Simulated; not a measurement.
# Y2Mg6Al: the cost of one run

Method: DFT PBE, scalar-relativistic, plane waves, PAW.

## 1. The system as given

The structure is cubic, space group Fm-3m (No. 225). Conventional cell: a = 7.300 Å, b = 7.300 Å, c = 7.300 Å, α = 90.00°, β = 90.00°, γ = 90.00°. Around Y (site symmetry m-3m) lie 8 Mg at 3.16 Å. Mg (site symmetry -43m) has 4 Y at 3.16 Å and 4 Mg at 3.16 Å as nearest neighbours. Mg (site symmetry m-3m) is surrounded by 8 Mg at 3.16 Å.

Structure file:

```
Y Mg
1.0
     0.00000    3.64978    3.64978
     3.64978    0.00000    3.64978
     3.64978    3.64978    0.00000
Y Mg
1 3
Direct
  0.00000 0.00000 0.00000
  0.25000 0.25000 0.25000
  0.50000 0.50000 0.50000
  0.75000 0.75000 0.75000
```

The structure comes from the Materials Project (structure only).

## 6. Plan of the scan

Atoms count from 1 in the order of the input.

Al is moved along a line over the surface and along the normal, above a rigid substrate.

First coordinate, position of Al9 along the diagonal of the surface cell, from above Y7: 8 values from 0.00 to 6.41 Å, periodic. Second coordinate, height of Al9 above the plane of Y7: 8 values from 1.91 to 4.87 Å.

Nothing else is relaxed. Points are written as (first, second).

(The set-up runs are not shown.)

## 7. Point (3.66 Å, 1.91 Å)

Contents of input.yaml:

```yaml
crystal:
  lattice:
    - [5.1800299252, 0.0, 0.0]
    - [0.0, 5.1800299252, 0.0]
    - [0.0, 0.0, 22.5525205338]
  atoms:
    - { symbol: Mg, position: [0.5, 0.0, 0.1773637671] }
    - { symbol: Mg, position: [0.0, 0.5, 0.1773637671] }
    - { symbol: "Y", position: [0.5, 0.5, 0.258570528] }
    - { symbol: Mg, position: [0.0, 0.0, 0.258570528] }
    - { symbol: Mg, position: [0.0, 0.5, 0.3413922408] }
    - { symbol: Mg, position: [0.5, 0.0, 0.3413922408] }
    - { symbol: "Y", position: [0.0, 0.0, 0.4235677568] }
    - { symbol: Mg, position: [0.5, 0.5, 0.4189737253] }
    - { symbol: Al, position: [0.5, 0.5, 0.5082589557], spin: 1.0 }
basis:
  ecutwfc: 420
kpoints:
  mp_grid: { grid: [5, 5, 1] }
hamiltonian:
  xc: pbe
scf:
  occupations: { method: gaussian, width: 0.1 }
output:
  forces: true
  eigenvalues: true
  populations: true
magnetization:
  spin_polarized: true
efield:
  axis: 3
  dipole_correction: true
  ramp_width: 0.04
```

Command:

```sh
$ dft run input.yaml --threads 1 --pin off --max-ram 3072MiB --backend cpu --events-out ev --progress --plain --runs-dir out
```

**Question.** How long does this run take on 1 thread of Arm Neoverse V2, shared host, and how much memory does it need?

About 64 s, with a peak of 0.86 GiB.
